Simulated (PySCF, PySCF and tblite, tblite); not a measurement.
# C₉H₁₁Cl: conformers and averaged spectra, part 3 of 3

PySCF and tblite. Atoms count from 0. The steps go on from the part before.

### Step 9. Shieldings, conformer 5: PBE0/pcSseg-1

The job: settings as JSON, then the geometry in Å.

```
{"job": {"xc": "PBE0", "basis": "pcSseg-1", "kind": "nmr", "pop": false}, "charge": 0, "multiplicity": 1}
C      2.760973     0.770414     0.808124
C      2.885602    -0.115563    -0.161271
C      1.774705    -0.574818    -1.065150
C      0.553202     0.280824    -0.977626
C     -0.591940    -0.106837    -0.432032
C     -1.065949    -1.390819     0.212313
C     -2.457328    -0.743650     0.354964
Cl    -3.064876    -0.608775     2.024469
C     -1.891025     0.531302    -0.220593
C     -2.394523     1.741810    -0.400880
H      3.594999     1.050919     1.428549
H      1.820300     1.249133     1.024080
H      3.841235    -0.588800    -0.349193
H      2.147183    -0.569130    -2.095020
H      1.526668    -1.609442    -0.810173
H      0.642738     1.282460    -1.375580
H     -0.585338    -1.609787     1.164318
H     -1.039920    -2.279440    -0.417225
H     -3.252266    -1.206844    -0.229897
H     -3.407227     1.976005    -0.120095
H     -1.806133     2.537981    -0.823127
```

Standard output:

```text
coarse grid: 18224 points
cycle   1  E = -808.9315949331  dE =  1.458e+00  |g| = 4.467e-01  |ddm| = 4.442e+00
cycle   2  E = -808.9318091255  dE = -2.142e-04  |g| = 4.699e-01  |ddm| = 9.628e-01
cycle   3  E = -808.9861652719  dE = -5.436e-02  |g| = 8.242e-02  |ddm| = 5.181e-01
cycle   4  E = -808.9874058687  dE = -1.241e-03  |g| = 4.559e-02  |ddm| = 1.241e-01
cycle   5  E = -808.9878993540  dE = -4.935e-04  |g| = 1.175e-02  |ddm| = 5.010e-02
cycle   6  E = -808.9879293770  dE = -3.002e-05  |g| = 3.498e-03  |ddm| = 1.380e-02
cycle   7  E = -808.9879321048  dE = -2.728e-06  |g| = 1.155e-03  |ddm| = 3.970e-03
final grid: 171712 points
cycle   8  E = -809.0486630474  dE = -5.295e-05  |g| = 8.848e-03  |ddm| = 4.964e-02
cycle   9  E = -809.0486572480  dE =  5.799e-06  |g| = 9.932e-03  |ddm| = 1.911e-02
cycle  10  E = -809.0486827998  dE = -2.555e-05  |g| = 1.955e-03  |ddm| = 1.118e-02
cycle  11  E = -809.0486836826  dE = -8.828e-07  |g| = 4.113e-04  |ddm| = 1.951e-03
cycle  12  E = -809.0486837222  dE = -3.960e-08  |g| = 1.103e-04  |ddm| = 4.392e-04
cycle  13  E = -809.0486837246  dE = -2.374e-09  |g| = 5.038e-05  |ddm| = 1.407e-04
cycle  14  E = -809.0486837252  dE = -6.053e-10  |g| = 1.159e-05  |ddm| = 5.724e-05
converged SCF energy = -809.0486837252

GIAO shielding tensors (ppm)
atom      isotropic    diamagn.    paramagn.     s11        s22        s33       span
  0 C       64.565     256.003    -191.438    -48.217     72.182    169.731    217.948
  1 C       42.743     255.869    -213.126    -77.008     48.420    156.817    233.825
  2 C      150.471     250.056     -99.585    138.483    147.906    165.023     26.540
  3 C       58.180     257.851    -199.671    -46.350     59.045    161.845    208.195
  4 C       42.471     255.176    -212.705    -61.460     54.938    133.936    195.397
  5 C      146.143     246.290    -100.147    125.131    143.892    169.407     44.276
  6 C      129.735     254.751    -125.016    103.370    131.334    154.502     51.131
  7 Cl     757.637    1146.498    -388.861    550.936    662.662   1059.314    508.378
  8 C       29.054     259.194    -230.140    -78.053     36.870    128.345    206.398
  9 C       72.084     255.607    -183.523    -33.626     75.648    174.230    207.856
 10 H       26.268      27.772      -1.504     24.142     25.451     29.211      5.070
 11 H       26.277      33.885      -7.609     23.695     24.949     30.185      6.490
 12 H       25.461      28.302      -2.840     23.854     25.170     27.360      3.506
 13 H       28.885      30.105      -1.220     24.443     27.443     34.769     10.326
 14 H       28.831      32.475      -3.644     24.644     29.681     32.168      7.524
 15 H       25.481      35.031      -9.550     23.019     25.179     28.245      5.226
 16 H       28.908      29.416      -0.507     25.086     30.060     31.579      6.492
 17 H       28.458      29.660      -1.203     24.329     28.261     32.783      8.454
 18 H       27.025      30.069      -3.044     22.235     26.645     32.195      9.960
 19 H       26.163      28.304      -2.141     23.049     24.861     30.579      7.530
 20 H       25.835      32.959      -7.124     23.510     24.501     29.495      5.985
```

Wall time 48 s (1 thread of Arm Neoverse V1, shared host).

In short: HOMO -6.72 eV, LUMO -1.42 eV; dipole 2.29 D.

### Step 10. The ensemble: properties at PBE0/pcSseg-1

The job: settings as JSON, then the geometry in Å.

```
{"job": {"study": "conf", "smiles": "C=CC/C=C1\\C[C@@H](Cl)C1=C", "search": {"seed": 4784, "n_embed": 90, "ff_keep": 18, "window": 3.0, "nmax": 5, "temps": [220, 260, 298.15, 340, 380], "t_ref": 298.15, "order": 0.002}, "level": {"nmr": {"xc": "PBE0", "basis": "pcSseg-1"}}, "kind": "conf"}, "charge": 0, "multiplicity": 1}
C      2.760973     0.770414     0.808124
C      2.885602    -0.115563    -0.161271
C      1.774705    -0.574818    -1.065150
C      0.553202     0.280824    -0.977626
C     -0.591940    -0.106837    -0.432032
C     -1.065949    -1.390819     0.212313
C     -2.457328    -0.743650     0.354964
Cl    -3.064876    -0.608775     2.024469
C     -1.891025     0.531302    -0.220593
C     -2.394523     1.741810    -0.400880
H      3.594999     1.050919     1.428549
H      1.820300     1.249133     1.024080
H      3.841235    -0.588800    -0.349193
H      2.147183    -0.569130    -2.095020
H      1.526668    -1.609442    -0.810173
H      0.642738     1.282460    -1.375580
H     -0.585338    -1.609787     1.164318
H     -1.039920    -2.279440    -0.417225
H     -3.252266    -1.206844    -0.229897
H     -3.407227     1.976005    -0.120095
H     -1.806133     2.537981    -0.823127
```

Standard output:

```text
conformer  sym    E(xTB)   E(DFT)   G(298.15 K)  weight  dipole/D
    1     C1      0.000    0.665    0.638   0.1004    2.156
    2     C1      0.079    0.764    0.681   0.0934    2.301
    3     C1      0.082    0.204    0.174   0.2200    2.054
    4     C1      0.374    0.000    0.007   0.2914    2.086
    5     C1      0.441    0.033    0.000   0.2949    2.291

mean shielding (ppm) by class
class atoms           220 K      260 K   298.15 K      340 K      380 K
  0 C  0             64.837     64.863     64.885     64.906     64.923
  1 C  1             42.368      42.38     42.391     42.402      42.41
  2 C  2            149.048    148.889    148.767     148.66    148.577
  3 C  3             57.948     57.947     57.948     57.951     57.955
  4 C  4             43.719     43.847     43.945     44.031     44.098
  5 C  5            145.989    145.979    145.972    145.965     145.96
  6 C  6            129.811    129.814    129.816    129.817    129.818
  7 Cl 7            757.374    757.391    757.404    757.417    757.427
  8 C  8             28.939     28.922     28.908     28.896     28.887
  9 C  9             72.091     72.105     72.116     72.126     72.134
 10 H  10            26.337     26.343     26.347     26.351     26.354
 11 H  11             26.32     26.319     26.319     26.319     26.318
 12 H  12            25.566     25.574     25.579     25.584     25.587
 13 H  13            28.833     28.832     28.831     28.831      28.83
 14 H  14            28.858     28.859      28.86      28.86      28.86
 15 H  15            25.537      25.54     25.541     25.543     25.544
 16 H  16            28.883     28.882     28.881      28.88      28.88
 17 H  17            28.462     28.461     28.461      28.46      28.46
 18 H  18            27.035     27.036     27.037     27.038     27.038
 19 H  19            26.175     26.176     26.178     26.179      26.18
 20 H  20            25.863     25.866     25.869     25.871     25.873
```

Run time: 4.5 min. Hardware: 1 thread of Arm Neoverse V1, shared host. This counts the runs that the step sums up.

The search (ETKDG and KDG, MMFF94s, GFN2-xTB) embedded 90 structures, kept 8 distinct ones after the force field and 6 after xTB; 5 were carried on (window 3.0 kcal/mol at the search's own energies). Energies: PBE0/pcSseg-1 with D3(BJ).

Conformer by conformer (298 K):

| no. | group | mirror pair | ΔE xTB | ΔE DFT | ΔG | weight (%) | μ (D) | C0–C1–C2–C3 (°) | C1–C2–C3–C4 (°) | A, B, C (GHz) |
| --- | --- | --- | --- | --- | --- | --- | --- | --- | --- | --- |
| 1 | C1 | no | 0.00 | 0.67 | 0.64 | 10.0 | 2.16 | -120 | 113 | 2.56, 0.50, 0.45 |
| 2 | C1 | no | 0.08 | 0.76 | 0.68 | 9.3 | 2.30 | 120 | -119 | 2.09, 0.53, 0.47 |
| 3 | C1 | no | 0.08 | 0.20 | 0.17 | 22.0 | 2.05 | 116 | 114 | 3.05, 0.46, 0.42 |
| 4 | C1 | no | 0.37 | 0.00 | 0.01 | 29.1 | 2.09 | -12 | 113 | 2.65, 0.51, 0.47 |
| 5 | C1 | no | 0.44 | 0.03 | 0.00 | 29.5 | 2.29 | 13 | -110 | 2.07, 0.56, 0.53 |

Energies in kcal/mol. ΔG holds xTB vibrations and rotation, symmetry numbers and mirror pairs.

Weights (%) by temperature:

| no. | 220 K | 260 K | 298 K | 340 K | 380 K |
| --- | --- | --- | --- | --- | --- |
| 5 | 32.3 | 30.7 | 29.5 | 28.4 | 27.6 |
| 4 | 32.7 | 30.6 | 29.1 | 27.8 | 26.8 |
| 3 | 21.3 | 21.8 | 22.0 | 22.1 | 22.1 |
| 1 | 7.3 | 8.8 | 10.0 | 11.1 | 12.0 |
| 2 | 6.5 | 8.1 | 9.3 | 10.5 | 11.5 |

Other ways of weighting, at the same temperature:

| scheme | 5 | 4 | 3 | 1 | 2 | mean μ (D) |
| --- | --- | --- | --- | --- | --- | --- |
| DFT free energy | 29 | 29 | 22 | 10 | 9 | 2.17 |
| DFT energy, symmetry counted | 29 | 31 | 22 | 10 | 8 | 2.16 |
| DFT energy alone | 29 | 31 | 22 | 10 | 8 | 2.16 |
| xTB energy, symmetry counted | 13 | 14 | 23 | 27 | 23 | 2.17 |
| xTB free energy | 13 | 13 | 23 | 26 | 25 | 2.18 |
| lowest conformer only | 100 | 0 | 0 | 0 | 0 | 2.29 |
| equal weights | 20 | 20 | 20 | 20 | 20 | 2.18 |
| conformers found from three starts alone | 37 | 36 | 27 | 0 | 0 | 2.15 |

Shifts against references run at the same level (¹H TMS 31.72, ¹³C TMS 186.9, ³⁵Cl HCl 950 ppm of shielding), by class of atoms, at 298 K:

| atoms | environment | no. 5 | no. 4 | no. 3 | average |
| --- | --- | --- | --- | --- | --- |
| C8 | fully substituted alkene carbon | 157.9 | 157.9 | 158.1 | 158.0 |
| C1 | alkene CH | 144.2 | 144.8 | 145.0 | 144.5 |
| C4 | fully substituted alkene carbon | 144.5 | 144.2 | 141.3 | 143.0 |
| C3 | alkene CH | 128.7 | 128.6 | 130.2 | 129.0 |
| C0 | terminal =CH2 carbon | 122.4 | 121.9 | 122.6 | 122.0 |
| C9 | terminal =CH2 carbon | 114.8 | 114.9 | 115.0 | 114.8 |
| C6 | allylic sp3 CH bonded to Cl | 57.2 | 57.1 | 57.0 | 57.1 |
| C5 | allylic sp3 CH2 | 40.8 | 40.9 | 41.1 | 41.0 |
| C2 | allylic sp3 CH2 | 36.5 | 36.4 | 40.3 | 38.2 |
| H15 | hydrogen on an alkene CH | 6.24 | 6.24 | 6.00 | 6.18 |
| H12 | hydrogen on an alkene CH | 6.26 | 6.27 | 5.84 | 6.14 |
| H20 | hydrogen on a terminal =CH2 carbon | 5.88 | 5.88 | 5.82 | 5.85 |
| H19 | hydrogen on a terminal =CH2 carbon | 5.55 | 5.56 | 5.52 | 5.54 |
| H11 | hydrogen on a terminal =CH2 carbon | 5.44 | 5.32 | 5.46 | 5.40 |
| H10 | hydrogen on a terminal =CH2 carbon | 5.45 | 5.41 | 5.32 | 5.37 |
| H18 | hydrogen on an allylic sp3 CH bonded to Cl | 4.69 | 4.69 | 4.67 | 4.68 |
| H17 | hydrogen on an allylic sp3 CH2 | 3.26 | 3.23 | 3.29 | 3.26 |
| H13 | hydrogen on an allylic sp3 CH2 | 2.83 | 2.89 | 2.97 | 2.89 |
| H14 | hydrogen on an allylic sp3 CH2 | 2.89 | 2.88 | 2.77 | 2.86 |
| H16 | hydrogen on an allylic sp3 CH2 | 2.81 | 2.83 | 2.86 | 2.84 |
| Cl7 | chlorine bonded to C | 192 | 193 | 193 | 192 |

Effective distances for nuclear Overhauser effects, ⟨r⁻⁶⟩^(−1/6) over all pairs of two classes (Å): H13···H14 1.77; H16···H17 1.78; H10···H11 1.83; H19···H20 1.84; H10···H12 2.43; H17···H18 2.47; H12···H13 2.53; H12···H14 2.61.

### Step 11. Shieldings, conformer 1: PBE0/pcSseg-1

The job: settings as JSON, then the geometry in Å.

```
{"job": {"xc": "PBE0", "basis": "pcSseg-1", "scf": {"max_cycle": 64}, "kind": "nmr", "pop": false}, "charge": 0, "multiplicity": 2}
C      3.425145     0.733814     0.231459
C      2.706854    -0.299163     0.626666
C      1.681226    -0.990093    -0.223437
C      0.337801    -0.907169     0.433730
C     -0.687243    -0.222818    -0.055605
C     -0.892075     0.617482    -1.296499
C     -2.299054     0.958564    -0.768362
Cl    -3.646259     0.490704    -1.836194
C     -2.055991     0.028479     0.394712
C     -2.823852    -0.398999     1.384034
H      4.146986     1.206721     0.875369
H      3.327799     1.146981    -0.759300
H      2.819836    -0.695486     1.627373
H      1.647273    -0.536796    -1.214396
H      1.960523    -2.044058    -0.326477
H      0.232729    -1.422936     1.378676
H     -0.902148     0.045776    -2.223035
H     -0.225558     1.471733    -1.406389
H     -2.459258     2.003711    -0.502953
H     -3.846637    -0.076666     1.479759
H     -2.457017    -1.092838     2.120333
```

Standard output:

```text
RuntimeError: Electron number 82 and spin 1 are not consistent
Note mol.spin = 2S = Nalpha - Nbeta, not 2S+1
```

Hardware: 1 thread of Arm Neoverse V1, shared host.

**What went wrong.** Charge and multiplicity don't fit the number of electrons: an even count needs an odd multiplicity, and the reverse. Cure: mend the charge or the multiplicity.

### Step 12. Shieldings, conformer 2: PBE0/pcSseg-1

The job: settings as JSON, then the geometry in Å.

```
{"job": {"xc": "PBE0", "basis": "pcSseg-1", "scf": {"max_cycle": 64}, "kind": "nmr", "pop": false}, "charge": 0, "multiplicity": 2}
C      3.368904    -0.700115     0.688395
C      2.639531     0.396792     0.747879
C      1.734460     0.870097    -0.351259
C      0.322535     0.947009     0.141526
C     -0.681401     0.240420    -0.359768
C     -0.803559    -0.758121    -1.489401
C     -2.320997    -0.794139    -1.222821
Cl    -2.980975    -2.394171    -0.801126
C     -2.107994     0.136107    -0.053760
C     -2.914686     0.609266     0.882491
H      4.003225    -1.008269     1.501923
H      3.367355    -1.336067    -0.181722
H      2.653829     1.018466     1.633617
H      2.054193     1.871030    -0.662103
H      1.800075     0.199153    -1.207946
H      0.141654     1.613633     0.973926
H     -0.304058    -1.705821    -1.295576
H     -0.523197    -0.397577    -2.478246
H     -2.946668    -0.399691    -2.023839
H     -3.958506     0.346494     0.909007
H     -2.552641     1.262445     1.657508
```

Standard output:

```text
RuntimeError: Electron number 82 and spin 1 are not consistent
Note mol.spin = 2S = Nalpha - Nbeta, not 2S+1
```

Hardware: 1 thread of Arm Neoverse V1, shared host.

Diagnosis: Charge and multiplicity don't fit the number of electrons: an even count needs an odd multiplicity, and the reverse. Cure: mend the charge or the multiplicity.

### Step 13. Averages: properties at PBE0/pcSseg-1 (faulty)

The job: settings as JSON, then the geometry in Å.

```
{"job": {"study": "conf", "smiles": "C=CC/C=C1\\C[C@@H](Cl)C1=C", "search": {"seed": 4784, "n_embed": 90, "ff_keep": 18, "window": 3.0, "nmax": 5, "temps": [220, 260, 298.15, 340, 380], "t_ref": 298.15, "order": 0.002}, "level": {"nmr": {"xc": "PBE0", "basis": "pcSseg-1", "scf": {"max_cycle": 64}}, "alter": {"mult": 2}, "change": "wrong multiplicity", "top": 3}, "kind": "conf"}, "charge": 0, "multiplicity": 2}
C      3.425145     0.733814     0.231459
C      2.706854    -0.299163     0.626666
C      1.681226    -0.990093    -0.223437
C      0.337801    -0.907169     0.433730
C     -0.687243    -0.222818    -0.055605
C     -0.892075     0.617482    -1.296499
C     -2.299054     0.958564    -0.768362
Cl    -3.646259     0.490704    -1.836194
C     -2.055991     0.028479     0.394712
C     -2.823852    -0.398999     1.384034
H      4.146986     1.206721     0.875369
H      3.327799     1.146981    -0.759300
H      2.819836    -0.695486     1.627373
H      1.647273    -0.536796    -1.214396
H      1.960523    -2.044058    -0.326477
H      0.232729    -1.422936     1.378676
H     -0.902148     0.045776    -2.223035
H     -0.225558     1.471733    -1.406389
H     -2.459258     2.003711    -0.502953
H     -3.846637    -0.076666     1.479759
H     -2.457017    -1.092838     2.120333
```

Standard output:

```text
no average
```

Wall time 0.09 s (1 thread of Arm Neoverse V1, shared host). This counts the runs that the step sums up.

No conformer has a converged result at this level, so there is no average. The input was wrong on purpose: wrong multiplicity.

### Step 14. Outcome

This closing draws on all 3 parts.

| quantity | value |
| --- | --- |
| conformers | 5; the first in weight is no. 5 (C1), 29 % at 298 K |
| root-mean-square dipole | 2.17 D |
| averaged ¹³C shifts (PBE0/pcSseg-1) | 158.0, 144.5, 143.0, 129.0, 122.0, 114.8, 57.1, 41.0, 38.2 ppm |
| averaged ¹H shifts (PBE0/pcSseg-1) | 6.18, 6.14, 5.85, 5.54, 5.40, 5.37, 4.68, 3.26, 2.89, 2.86, 2.84 ppm |
| stages that failed or stayed incomplete | 3 |

What this shows: At 298 K conformer 5 holds 29 % of the ensemble (32 % at 220 K, 28 % at 380 K). xTB puts no. 1 lowest, DFT no. 4. Among conformers over 5 %, C2 differs by 4.6 ppm, while the average moves by 0.5 ppm from 220 to 380 K.
